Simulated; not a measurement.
**BGeH5: rigid torsion scan in Python**

Wanted for BGeH5: a rigid torsion scan. SMILES: [BH2][GeH3].

All numbers are computed with an electronic-structure code, driven from Python. Level of theory: PBE+D3(BJ)/def2-TZVP.

## 1. Starting point

Bond lengths: B1–Ge2 2.062 Å, B1–H3 1.231 Å, B1–H4 1.175 Å, Ge2–H5 1.562 Å, Ge2–H6 1.557 Å, Ge2–H7 1.581 Å. Angles: B1–Ge2–H5 109.9°, B1–Ge2–H6 110.8°, B1–Ge2–H7 107.7°, H5–Ge2–H6 109.8°, H5–Ge2–H7 109.4°, H6–Ge2–H7 109.1°, Ge2–B1–H3 114.6°, Ge2–B1–H4 118.4°, H3–B1–H4 127.0°.

The script holds or builds the structure itself.

## 2. Script

bgeh5_torsion.py

```python
'''Rigid torsion scan of BGeH5.'''

import dft as az
from ase import Atoms

atoms = Atoms(['B', 'Ge', 'H', 'H', 'H', 'H', 'H'], positions=[
    (0.0248, -1.2269, 0.2733),
    (-0.0005, 0.7836, -0.1829),
    (-1.0841, -1.76, 0.2975),
    (1.0625, -1.7428, 0.4674),
    (-0.6193, 1.0003, -1.601),
    (-0.8164, 1.5807, 0.8773),
    (1.4943, 1.2971, -0.1773),
])

# start the scan from a relaxed geometry
first = (
    az.Crystal.molecule_from_ase(atoms).calculation()
    .basis(gaussian='def2-TZVP')
    .functional('pbe', dispersion='d3bj')
    .relax(force_tolerance=0.02, max_steps=80)
)
atoms.positions = first.run(threads=1).report['positions_ang']

start = atoms.get_dihedral(4, 1, 0, 2)
energies = {}
for turn in range(0, 360, 40):
    turned = atoms.copy()
    turned.set_dihedral(4, 1, 0, 2, start + turn, indices=[0, 2, 3])
    base = az.Crystal.molecule_from_ase(turned).calculation()
    base = base.basis(gaussian='def2-TZVP').functional('pbe', dispersion='d3bj')
    energies[round((start + turn) % 360)] = base.run(threads=1).report['free_energy_ev']
floor = min(energies.values())
print('dihedral H4-Ge1-B0-H2 (deg)   E - E(min) (kcal/mol)')
for angle, e in sorted(energies.items()):
    print(f'{angle:8d} {23.060548 * (e - floor):14.3f}  ' + '#' * int(30 * (e - floor) / max(max(energies.values()) - floor, 1e-9)))
```

## 3. The input behind the calls

The package turns the script's settings into the engine's input (first run):

```yaml
crystal:
  periodic: [false, false, false]
  atoms:
    - { symbol: B, position_ang: [0.0248, -1.2269, 0.2733] }
    - { symbol: Ge, position_ang: [-0.0005, 0.7836, -0.1829] }
    - { symbol: H, position_ang: [-1.0841, -1.76, 0.2975] }
    - { symbol: H, position_ang: [1.0625, -1.7428, 0.4674] }
    - { symbol: H, position_ang: [-0.6193, 1.0003, -1.601] }
    - { symbol: H, position_ang: [-0.8164, 1.5807, 0.8773] }
    - { symbol: H, position_ang: [1.4943, 1.2971, -0.1773] }
basis:
  gaussian:
    orbitals: def2-TZVP
hamiltonian:
  xc: pbe
  dispersion: d3bj
relax:
  f_tol: 0.02
  max_steps: 80
```

## 4. The run

The run is started by

```bash
$ python bgeh5_torsion.py
```

The log of the run:

```text
dihedral H4-Ge1-B0-H2 (deg)   E - E(min) (kcal/mol)
      22          0.662  ##############################
      62          0.559  #########################
     102          0.207  #########
     142          0.209  #########
     182          0.563  #########################
     222          0.661  #############################
     262          0.300  #############
     302          0.000
     342          0.304  #############
```

It took 32 s on 1 thread of Arm Neoverse V1, shared host; peak memory 0.22 GiB.

## 5. The relaxation of run 0, step by step

Relaxation path:

```
step  E - E(step 1) (eV)  largest force component (eV/Å)
   1              0.0000                          1.3054
   2             -0.0770                          0.2130
   3             -0.0899                          0.0745
   4             -0.0913                          0.0359
   5             -0.0913                          0.0263
   6             -0.0914                          0.0029
```

Step 1 is the start.

Before: Bond lengths: B1–Ge2 2.062 Å, B1–H3 1.231 Å, B1–H4 1.175 Å, Ge2–H5 1.562 Å, Ge2–H6 1.557 Å, Ge2–H7 1.581 Å. Angles: B1–Ge2–H5 109.9°, B1–Ge2–H6 110.8°, B1–Ge2–H7 107.7°, H5–Ge2–H6 109.8°, H5–Ge2–H7 109.4°, H6–Ge2–H7 109.1°, Ge2–B1–H3 114.6°, Ge2–B1–H4 118.4°, H3–B1–H4 127.0°.

After: Bond lengths: B1–Ge2 2.058 Å, B1–H3 1.201 Å, B1–H4 1.200 Å, Ge2–H5 1.553 Å, Ge2–H6 1.553 Å, Ge2–H7 1.547 Å. Angles: B1–Ge2–H5 109.6°, B1–Ge2–H6 109.7°, B1–Ge2–H7 115.6°, H5–Ge2–H6 105.8°, H5–Ge2–H7 107.8°, H6–Ge2–H7 107.8°, Ge2–B1–H3 119.0°, Ge2–B1–H4 122.4°, H3–B1–H4 118.5°.

Run 0 is this relaxation; the runs after it count from 1.

## 6. The runs side by side

The 9 runs, in the order started:

| run | turn (°) | energy from run 1 (eV) | SCF cycles | CPU time (s) |
| --- | --- | --- | --- | --- |
| 1 | 0 | 0.0000 | 15 | 1.9 |
| 2 | 40 | 0.0132 | 14 | 1.7 |
| 3 | 80 | 0.0287 | 14 | 1.8 |
| 4 | 120 | 0.0242 | 15 | 1.8 |
| 5 | 160 | 0.0090 | 14 | 1.5 |
| 6 | 200 | 0.0091 | 14 | 1.5 |
| 7 | 240 | 0.0244 | 15 | 1.8 |
| 8 | 280 | 0.0287 | 14 | 1.7 |
| 9 | 320 | 0.0130 | 14 | 1.8 |

## 7. Outcome

| quantity | value |
| --- | --- |
| runs compared | 9 |
| range of energy | 0.029 eV |
| lowest point, turn (°) | 0 |

In words: The lowest point lies at a turn of 0°, the highest 0.029 eV (2.8 kJ/mol) above it at 80°. The grid can miss the true lowest and highest points, and the rest of the molecule is held rigid. Run 0: After 5 moves the largest shift is 0.138 Å, of atom 7 (H). The scan is rigid and the energies are electronic, in a modest basis. With rigid groups the curve can differ much from the relaxed path, the start wasn't checked as a minimum of this torsion, and equivalent turns needn't return to the same energy.
